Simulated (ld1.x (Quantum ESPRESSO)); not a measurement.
**Pseudopotential generation for curium: TM, LDA (PW92)**

Do these settings give a usable potential? It is generated, then checked for transferability, scattering, ghosts and hardness.

Method: ld1.x (Quantum ESPRESSO) 7.5, LDA (PW92), scalar-relativistic.

## (1) The atom and the settings

Typed settings, in words:

| Item | Value |
| --- | --- |
| element | curium (Cm, Z = 96) |
| type | norm-conserving Troullier–Martins (Kleinman–Bylander form) |
| frozen core | [Rn] |
| valence charge | 10 |
| reference configuration | 5f7 6d1 7s1 7p0 (charge +1) |
| partial waves | 7s (bound): rc 3.30 bohr; 7p (bound, empty): rc 3.20 bohr; 6d (bound): rc 2.25 bohr; 5f (bound): rc 0.95 bohr |
| local potential | all-electron potential smoothed inside 2.25 bohr (lloc = -1) |
| core correction | Bessel-smoothed model core inside 0.90 bohr |

An earlier all-electron run gives the scale for the radii.

All-electron outer shells of the reference configuration (LDA (PW92), scalar-relativistic, ld1.x):

| shell | level (eV) | outermost node (bohr) | outermost maximum (bohr) |
| --- | --- | --- | --- |
| 6s | -62.80 | 0.71 | 1.23 |
| 6p | -32.60 | 0.82 | 1.49 |
| 5f | -13.42 | 0.40 | 0.91 |
| 7s | -10.18 | 1.60 | 3.07 |
| 6d | -8.09 | 0.98 | 2.19 |
| 7p | -5.63 | 2.03 | 4.20 |

## (2) Generation

File Cm.in:

```
 &input
   title='Cm', zed=96., rel=1, dft='PW', iswitch=3,
   config='[Rn] 5f7 6d1 7s1 7p0',
   nld=4, rlderiv=3.60, eminld=-3.0, emaxld=5.0, deld=0.02
 /
 &inputp
   pseudotype=2, tm=.true., lloc=-1, rcloc=2.25,
   nlcc=.true., new_core_ps=.true., rcore=0.90,
   file_pseudopw='Cm.UPF', file_wfcaegen='ae.wfc', file_wfcncgen='nc.wfc', file_beta='beta', file_chi='chi'
 /
4
7S  1  0   1.00   0.00  3.30  3.30  0.0
7P  2  1   0.00   0.00  3.20  3.20  0.0
6D  3  2   1.00   0.00  2.25  2.25  0.0
5F  4  3   7.00   0.00  0.95  0.95  0.0
 &test
   configts(1)='5f7 6d1 7s1 7p0'
 /
```

Launch:

```bash
$ ld1.x < Cm.in > Cm.out
```

Output in Cm.out (without the banner and most projector matrices):

```text
     Program LD1 v.7.5
     --------------------------- All-electron run ----------------------------

     Cm
     scalar relativistic calculation

     atomic number is 96.00
     dft =PW   lsd =0 sic =0 latt =0  beta=0.20 tr2=1.0E-14
     Exchange-correlation= PW
                           (   1   4   0   0   0   0   0)
     mesh =1295 r(mesh) = 100.54967 a.u. xmin = -7.00 dx = 0.01250
     1 Ry =  13.60569312 eV, c = 137.03599908

     n l     nl                  e(Ry)          e(Ha)          e(eV)
     1 0     1S 1( 2.00)     -9473.8107     -4736.9054   -128897.7617
     2 0     2S 1( 2.00)     -1801.4452      -900.7226    -24509.9108
     2 1     2P 1( 6.00)     -1471.9338      -735.9669    -20026.6798
     3 0     3S 1( 2.00)      -461.5779      -230.7890     -6280.0879
     3 1     3P 1( 6.00)      -371.1347      -185.5674     -5049.5453
     4 0     4S 1( 2.00)      -121.0304       -60.5152     -1646.7021
     4 1     4P 1( 6.00)       -91.5636       -45.7818     -1245.7860
     3 2     3D 1(10.00)      -298.1544      -149.0772     -4056.5971
     5 0     5S 1( 2.00)       -28.0001       -14.0001      -380.9611
     5 1     5P 1( 6.00)       -18.6630        -9.3315      -253.9227
     4 2     4D 1(10.00)       -63.8343       -31.9172      -868.5104
     6 0     6S 1( 2.00)        -4.6158        -2.3079       -62.8013
     5 2     5D 1(10.00)        -9.3735        -4.6868      -127.5333
     4 3     4F 1(14.00)       -35.0700       -17.5350      -477.1513
     6 1     6P 1( 6.00)        -2.3963        -1.1981       -32.6029
     5 3     5F 1( 7.00)        -0.9863        -0.4932       -13.4195
     6 2     6D 1( 1.00)        -0.5948        -0.2974        -8.0922
     7 0     7S 1( 1.00)        -0.7484        -0.3742       -10.1820
     7 1     7P 1( 0.00)        -0.4135        -0.2068        -5.6265

     final scf error:  8.8E-15 reached in  31 iterations

     Etot =  -62420.197119 Ry,  -31210.098559 Ha, -849270.046677 eV

     Ekin =   74967.543358 Ry,   37483.771679 Ha, 1019985.389113 eV
     Encl = -159415.275365 Ry,  -79707.637683 Ha,-2168955.315737 eV
     Eh   =   23016.975905 Ry,   11508.487952 Ha,  313161.910777 eV
     Exc  =    -989.441016 Ry,    -494.720508 Ha,  -13462.030830 eV

     normalization and overlap integrals

     s(1S/1S) =  1.000000  <r> =   0.0128  <r2> =    0.0002  r(max) =   0.0075
     s(2S/2S) =  1.000000  <r> =   0.0537  <r2> =    0.0034  r(max) =   0.0450
     s(2P/2P) =  1.000000  <r> =   0.0507  <r2> =    0.0032  r(max) =   0.0392
     s(3S/3S) =  1.000000  <r> =   0.1386  <r2> =    0.0220  r(max) =   0.1285
     s(3P/3P) =  1.000000  <r> =   0.1439  <r2> =    0.0241  r(max) =   0.1318
     s(4S/4S) =  1.000000  <r> =   0.2988  <r2> =    0.1007  r(max) =   0.2860
     s(4P/4P) =  1.000000  <r> =   0.3240  <r2> =    0.1191  r(max) =   0.3082
     s(3D/3D) =  1.000000  <r> =   0.1312  <r2> =    0.0201  r(max) =   0.1079
     s(5S/5S) =  1.000000  <r> =   0.6123  <r2> =    0.4191  r(max) =   0.5831
     s(5P/5P) =  1.000000  <r> =   0.6921  <r2> =    0.5376  r(max) =   0.6526
     s(4D/4D) =  1.000000  <r> =   0.3353  <r2> =    0.1292  r(max) =   0.3082
     s(6S/6S) =  1.000000  <r> =   1.3420  <r2> =    2.0124  r(max) =   1.2345
     s(5D/5D) =  1.000000  <r> =   0.8044  <r2> =    0.7347  r(max) =   0.7303
     s(4F/4F) =  1.000000  <r> =   0.3276  <r2> =    0.1250  r(max) =   0.2653
     s(6P/6P) =  1.000000  <r> =   1.6787  <r2> =    3.1753  r(max) =   1.4891
     s(5F/5F) =  1.000000  <r> =   1.2258  <r2> =    1.8505  r(max) =   0.9145
     s(6D/6D) =  1.000000  <r> =   2.8145  <r2> =    9.2734  r(max) =   2.1938
     s(7S/7S) =  1.000000  <r> =   3.5074  <r2> =   13.7717  r(max) =   3.0745
     s(7P/7P) =  1.000000  <r> =   4.7567  <r2> =   25.3578  r(max) =   4.2024

     ------------------------ End of All-electron run ------------------------

     --------------------- Generating NC pseudopotential ---------------------

      Generating local potential from pseudized AE potential:
      Matching radius rcloc =   2.2500

      Local pseudo, rcloc= 2.249 Estimated cut-off energy=     4.80 Ry

      Computing core charge for nlcc:

       r > 0.90 : true rho core
      Core charge pseudized with two Bessel functions
      Integrated core pseudo-charge :  38.30

      Wfc   7S  rcut= 3.273  Using Troullier-Martins method

      Wfc   7P  rcut= 3.192  Using Troullier-Martins method

      Wfc   6D  rcut= 2.249  Using Troullier-Martins method

      Wfc   5F  rcut= 0.961  Using Troullier-Martins method

     ------------------- End of pseudopotential generation -------------------

     [... the all-electron block is printed once more ...]


     Computing logarithmic derivative in   3.59456
     Computing logarithmic derivative in   3.59456
     Computing the partial wave expansion
     R is outside the sphere for l=    0 j= 0.00
     R is outside the sphere for l=    1 j= 0.00
     R is outside the sphere for l=    2 j= 0.00
     R is outside the sphere for l=    3 j= 0.00

     ---------------------- Testing the pseudopotential ----------------------

     Cm
     scalar relativistic calculation

     atomic number is 96.00   valence charge is 10.00
     dft =PW   lsd =0 sic =0 latt =0  beta=0.20 tr2=1.0E-14
     mesh =1295 r(mesh) = 100.54967 xmin = -7.00 dx = 0.01250

     n l     nl             e AE (Ry)        e PS (Ry)    De AE-PS (Ry)
     4 3     5F   1( 7.00)       -0.98632       -0.98592       -0.00039
     3 2     6D   1( 1.00)       -0.59477       -0.59476       -0.00000
     1 0     7S   1( 1.00)       -0.74837       -0.74837        0.00000
     2 1     7P   1( 0.00)       -0.41354       -0.41354       -0.00000

     eps = 9.0E-15  iter =  5

     Etot =  -62420.197119 Ry,  -31210.098559 Ha, -849270.046677 eV
     Etotps =  -165.706706 Ry,     -82.853353 Ha,   -2254.554591 eV

     Ekin =     109.938369 Ry,      54.969184 Ha,    1495.787706 eV
     Encl =    -130.038594 Ry,     -65.019297 Ha,   -1769.265201 eV
     Ehrt =      47.501431 Ry,      23.750715 Ha,     646.289887 eV
     Ecxc =    -128.592201 Ry,     -64.296100 Ha,   -1749.586022 eV
     (Ecc =    -110.734392 Ry,     -55.367196 Ha,   -1506.618159 eV)
     Epseu=     -64.515711 Ry,     -32.257855 Ha,    -877.780962 eV

     ---------------------- End of pseudopotential test ----------------------
```

Wall time 3.1 s (1 thread of Neoverse-V1, shared host). This counts the later configuration tests of the new file too.

Partial waves on a coarse radial grid (AE all-electron, PS pseudo):

| r (bohr) | 7s AE | 7s PS |
| --- | --- | --- |
| 0.165 | -0.0385 | 0.0102 |
| 0.330 | -0.0018 | 0.0211 |
| 0.495 | 0.1984 | 0.0336 |
| 0.660 | 0.0507 | 0.0485 |
| 0.825 | -0.1706 | 0.0670 |
| 0.990 | -0.2934 | 0.0903 |
| 1.155 | -0.2974 | 0.1194 |
| 1.320 | -0.2174 | 0.1556 |
| 1.485 | -0.0932 | 0.1996 |
| 1.650 | 0.0456 | 0.2514 |
| 1.815 | 0.1801 | 0.3099 |
| 1.980 | 0.3000 | 0.3726 |
| 2.145 | 0.4006 | 0.4357 |
| 2.310 | 0.4808 | 0.4947 |
| 2.475 | 0.5412 | 0.5453 |
| 2.640 | 0.5836 | 0.5843 |
| 2.805 | 0.6103 | 0.6103 |
| 2.970 | 0.6236 | 0.6236 |
| 3.135 | 0.6258 | 0.6258 |
| 3.300 | 0.6190 | 0.6190 |
| 3.465 | 0.6049 | 0.6049 |
| 3.630 | 0.5853 | 0.5853 |
| 3.795 | 0.5615 | 0.5615 |
| 3.960 | 0.5346 | 0.5346 |
| 4.125 | 0.5058 | 0.5058 |
| 4.290 | 0.4758 | 0.4758 |

(Continued in part 2 of 2.)
